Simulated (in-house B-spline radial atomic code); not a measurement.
# V¹⁴⁺: a test of the first knot

Aim: see how the result and the number of iterations for V¹⁴⁺ depend on the first knot.

Code: in-house B-spline radial atomic code version 1.

### Step 1. Starting point

```
element       : vanadium (Z = 23)
charge        : +14
electrons     : 9
configuration : [He] 2s2 2p5
Hamiltonian   : Dirac-Coulomb
nucleus       : Fermi, rms radius 3.600 fm
```

Outer shells as boxes (Hund's rule):

[He] 2s2 2p5
```
[He] core
2s [↑↓]
2p [↑↓][↑↓][↑ ]
```

The boxes only draw the filling; these runs are spin-restricted and spherical.

A run counts as converged when the orbital gradient is under the tolerance times 23 hartree (or under the basis's noise floor) and the energy moved by less than 1e-8 hartree times the root of its size. Energy differences under 3e-06 hartree are noise.

### Step 2. Reference run with standard settings

Settings of the run:

```ini
Z = 23
electrons = 9.0
configuration = [He] 2s2 2p5
hamiltonian = dirac
method = lda,vwn
spin_polarised = False
nucleus = fermi
rms_radius = 3.6002
mass_number = 51
atomic_mass = 50.943957664
speed_of_light = 137.035999084
knot_spacing = 0.22
spline_order = 8
gauss_points = 12
box_radius = 4.08
max_iterations = 70
damping = 0.5
damped_steps = 3
diis_vectors = 10
tolerance = 1e-08
start = Thomas-Fermi
```

On the command line:

```bash
python run_scf.py task.json out
```

The settings of every run stand in task.json; they run in order.

From the run's result record (rounded, not every field):

```text
{
  "status": "converged",
  "scf [iteration, energy, orbital gradient]": [
    [1, -834.021769876, 1.32],
    [2, -842.036892097, 0.286],
    [3, -842.267358133, 0.117],
    [4, -842.307180486, 0.0477],
    [5, -842.315011343, 0.00869],
    [6, -842.31528273, 7.16e-06],
    [7, -842.31528273, 1.03e-07]
  ],
  "energy [hartree]": {"total": -842.31528273, "kinetic": 852.030878064, "nuclear": -1838.30040247, "coulomb": 174.398616227, "xc": -30.4443745549},
  "orbitals [hartree, bohr; first row names the columns]": [
    ["name", "occ", "eps", "<r>"],
    ["1s1/2", 2.0, -214.5439, 0.066466],
    ["2s1/2", 2.0, -37.873657, 0.29884],
    ["2p1/2", 1.6667, -34.788657, 0.26079],
    ["2p3/2", 3.3333, -34.504398, 0.26331]
  ],
  "sum_r [bohr^k]": {"-1": 79.9262, "1": 2.04296, "2": 0.6428007},
  "density_at_nucleus [bohr^-3]": 9694.089
}
```

It took 0.49 s on 1 thread, shared host.

### Step 3. First knot 4.35e-06

Settings: those of step 2 with these lines changed.

```diff
@@ -15,2 +15,3 @@
 box_radius = 4.08
+first_knot = 4.35e-06
 max_iterations = 70
```

Main fields:

```text
{
  "status": "converged",
  "scf [iteration, energy, orbital gradient]": [
    [1, -834.021187723, 1.32],
    [2, -842.036873434, 0.28],
    [3, -842.267354855, 0.114],
    [4, -842.307179925, 0.0464],
    [5, -842.315011325, 0.00851],
    [6, -842.31528273, 6.85e-06],
    [7, -842.31528273, 1.17e-07]
  ],
  "energy [hartree]": {"total": -842.31528273, "kinetic": 852.03087887, "nuclear": -1838.30040343, "coulomb": 174.398616409, "xc": -30.4443745809},
  "orbitals [hartree, bohr; first row names the columns]": [
    ["name", "occ", "eps", "<r>"],
    ["1s1/2", 2.0, -214.5439, 0.066466],
    ["2s1/2", 2.0, -37.873657, 0.29884],
    ["2p1/2", 1.6667, -34.788657, 0.26079],
    ["2p3/2", 3.3333, -34.504398, 0.26331]
  ],
  "sum_r [bohr^k]": {"-1": 79.9262, "1": 2.04296, "2": 0.6428007},
  "energy_minus_base [hartree]": -4.66798156e-10
}
```

Wall time 0.32 s (1 thread, shared host).

energy_minus_base is the energy less that of the reference run.

### Step 4. First knot 4.35e-05

Settings: those of step 3 with these lines changed.

```diff
@@ -15,3 +15,3 @@
 box_radius = 4.08
-first_knot = 4.35e-06
+first_knot = 4.35e-05
 max_iterations = 70
```

Main fields:

```text
{
  "status": "converged",
  "scf [iteration, energy, orbital gradient]": [
    [1, -834.020314135, 1.28],
    [2, -842.036846106, 0.286],
    [3, -842.267350056, 0.118],
    [4, -842.307179103, 0.0483],
    [5, -842.315011291, 0.00869],
    [6, -842.315282723, 7.3e-06],
    [7, -842.315282724, 1.12e-07]
  ],
  "energy [hartree]": {"total": -842.315282724, "kinetic": 852.030878448, "nuclear": -1838.3004029, "coulomb": 174.398616295, "xc": -30.4443745656},
  "orbitals [hartree, bohr; first row names the columns]": [
    ["name", "occ", "eps", "<r>"],
    ["1s1/2", 2.0, -214.5439, 0.066466],
    ["2s1/2", 2.0, -37.873657, 0.29884],
    ["2p1/2", 1.6667, -34.788657, 0.26079],
    ["2p3/2", 3.3333, -34.504398, 0.26331]
  ],
  "sum_r [bohr^k]": {"-1": 79.9262, "1": 2.04296, "2": 0.6428007},
  "energy_minus_base [hartree]": 6.04325123e-09
}
```

It took 0.14 s on 1 thread, shared host.

### Step 5. First knot 0.000435

Settings: those of step 4 with these lines changed.

```diff
@@ -15,3 +15,3 @@
 box_radius = 4.08
-first_knot = 4.35e-05
+first_knot = 0.000435
 max_iterations = 70
```

Main fields:

```text
{
  "status": "converged",
  "scf [iteration, energy, orbital gradient]": [
    [1, -834.021972143, 1.32],
    [2, -842.036853836, 0.276],
    [3, -842.267313706, 0.112],
    [4, -842.307134971, 0.0457],
    [5, -842.314965613, 0.00841],
    [6, -842.315236992, 6.71e-06],
    [7, -842.315236992, 1.19e-07]
  ],
  "energy [hartree]": {"total": -842.315236992, "kinetic": 852.03072414, "nuclear": -1838.30019887, "coulomb": 174.398610958, "xc": -30.4443732173},
  "orbitals [hartree, bohr; first row names the columns]": [
    ["name", "occ", "eps", "<r>"],
    ["1s1/2", 2.0, -214.54388, 0.066466],
    ["2s1/2", 2.0, -37.873655, 0.29884],
    ["2p1/2", 1.6667, -34.788657, 0.26079],
    ["2p3/2", 3.3333, -34.504397, 0.26331]
  ],
  "sum_r [bohr^k]": {"-1": 79.92619, "1": 2.04296, "2": 0.6428008},
  "energy_minus_base [hartree]": 4.57378396e-05
}
```

Wall time 0.09 s (1 thread, shared host).

### Step 6. First knot 0.00435

Settings: those of step 5 with these lines changed.

```diff
@@ -15,3 +15,3 @@
 box_radius = 4.08
-first_knot = 0.000435
+first_knot = 0.00435
 max_iterations = 70
```

Main fields:

```text
{
  "status": "converged",
  "scf [iteration, energy, orbital gradient]": [
    [1, -834.023770849, 1.29],
    [2, -842.0380281, 0.287],
    [3, -842.268469618, 0.118],
    [4, -842.308287695, 0.0483],
    [5, -842.316117717, 0.00872],
    [6, -842.316389073, 7.29e-06],
    [7, -842.316389073, 1.17e-07]
  ],
  "energy [hartree]": {"total": -842.316389073, "kinetic": 852.034399344, "nuclear": -1838.30492713, "coulomb": 174.398516969, "xc": -30.4443782581},
  "orbitals [hartree, bohr; first row names the columns]": [
    ["name", "occ", "eps", "<r>"],
    ["1s1/2", 2.0, -214.54457, 0.066466],
    ["2s1/2", 2.0, -37.873726, 0.29884],
    ["2p1/2", 1.6667, -34.788669, 0.26079],
    ["2p3/2", 3.3333, -34.504312, 0.26331]
  ],
  "sum_r [bohr^k]": {"-1": 79.92633, "1": 2.042961, "2": 0.6428016},
  "energy_minus_base [hartree]": -0.00110634318
}
```

It took 0.06 s on 1 thread, shared host.

### Step 7. First knot 0.013

Settings: those of step 6 with these lines changed.

```diff
@@ -15,3 +15,3 @@
 box_radius = 4.08
-first_knot = 0.00435
+first_knot = 0.013
 max_iterations = 70
```

Main fields:

```text
{
  "status": "converged",
  "scf [iteration, energy, orbital gradient]": [
    [1, -834.014294989, 1.3],
    [2, -842.028907592, 0.287],
    [3, -842.259346222, 0.118],
    [4, -842.299164281, 0.0483],
    [5, -842.30699442, 0.00873],
    [6, -842.307265767, 7.28e-06],
    [7, -842.307265767, 1.17e-07]
  ],
  "energy [hartree]": {"total": -842.307265767, "kinetic": 852.001691582, "nuclear": -1838.26072484, "coulomb": 174.395648371, "xc": -30.4438808772},
  "orbitals [hartree, bohr; first row names the columns]": [
    ["name", "occ", "eps", "<r>"],
    ["1s1/2", 2.0, -214.54256, 0.066467],
    ["2s1/2", 2.0, -37.873618, 0.29885],
    ["2p1/2", 1.6667, -34.78886, 0.26079],
    ["2p3/2", 3.3333, -34.503557, 0.26332]
  ],
  "sum_r [bohr^k]": {"-1": 79.92466, "1": 2.042991, "2": 0.6428179},
  "energy_minus_base [hartree]": 0.00801696293
}
```

It took 0.05 s on 1 thread, shared host.

### Step 8. First knot 0.0435

Settings: those of step 7 with these lines changed.

```diff
@@ -15,3 +15,3 @@
 box_radius = 4.08
-first_knot = 0.013
+first_knot = 0.0435
 max_iterations = 70
```

Main fields:

```text
{
  "status": "converged",
  "scf [iteration, energy, orbital gradient]": [
    [1, -833.889355649, 1.32],
    [2, -841.902309848, 0.273],
    [3, -842.132460343, 0.111],
    [4, -842.172237152, 0.0459],
    [5, -842.180061476, 0.00832],
    [6, -842.180332349, 6.82e-06],
    [7, -842.180332349, 1.18e-07]
  ],
  "energy [hartree]": {"total": -842.180332349, "kinetic": 851.544662759, "nuclear": -1837.63379365, "coulomb": 174.344337892, "xc": -30.4355393482},
  "orbitals [hartree, bohr; first row names the columns]": [
    ["name", "occ", "eps", "<r>"],
    ["1s1/2", 2.0, -214.52559, 0.066474],
    ["2s1/2", 2.0, -37.873561, 0.29885],
    ["2p1/2", 1.6667, -34.792392, 0.26077],
    ["2p3/2", 3.3333, -34.488497, 0.26348]
  ],
  "sum_r [bohr^k]": {"-1": 79.90013, "1": 2.043528, "2": 0.6431185},
  "energy_minus_base [hartree]": 0.13495038
}
```

It took 0.05 s on 1 thread, shared host.

### Step 9. First knot 0.13

Settings: those of step 8 with these lines changed.

```diff
@@ -15,3 +15,3 @@
 box_radius = 4.08
-first_knot = 0.0435
+first_knot = 0.13
 max_iterations = 70
```

Main fields:

```text
{
  "status": "converged",
  "scf [iteration, energy, orbital gradient]": [
    [1, -832.118573713, 1.63],
    [2, -840.082589037, 0.327],
    [3, -840.306628631, 0.132],
    [4, -840.345512377, 0.0537],
    [5, -840.353205511, 0.00993],
    [6, -840.353466576, 6.9e-06],
    [7, -840.353466576, 1.19e-07]
  ],
  "energy [hartree]": {"total": -840.353466576, "kinetic": 845.027057773, "nuclear": -1828.45779074, "coulomb": 173.362989159, "xc": -30.2857227661},
  "orbitals [hartree, bohr; first row names the columns]": [
    ["name", "occ", "eps", "<r>"],
    ["1s1/2", 2.0, -214.51796, 0.066521],
    ["2s1/2", 2.0, -37.905307, 0.29875],
    ["2p1/2", 1.6667, -34.862686, 0.26041],
    ["2p3/2", 3.3333, -34.170356, 0.26689]
  ],
  "sum_r [bohr^k]": {"-1": 79.52363, "1": 2.05419, "2": 0.6491708},
  "energy_minus_base [hartree]": 1.96181615
}
```

It took 0.04 s on 1 thread, shared host.

### Step 10. Results

| run | outcome | iterations | energy less the reference (hartree) |
| --- | --- | --- | --- |
| reference | converged | 7 | 0 |
| first knot 4.35e-06 | converged | 7 | below noise |
| first knot 4.35e-05 | converged | 7 | below noise |
| first knot 0.000435 | converged | 7 | +4.57e-05 |
| first knot 0.00435 | converged | 7 | -0.00111 |
| first knot 0.013 | converged | 7 | +0.00802 |
| first knot 0.0435 | converged | 7 | +0.135 |
| first knot 0.13 | converged | 7 | +1.96 |

Of 7 changed inputs, 2 gave the reference energy within 1e-05 hartree and 5 converged to another value. The worst converged miss is +1.96 hartree (first knot 0.13): the first knot lies too far out to describe the region near the nucleus.
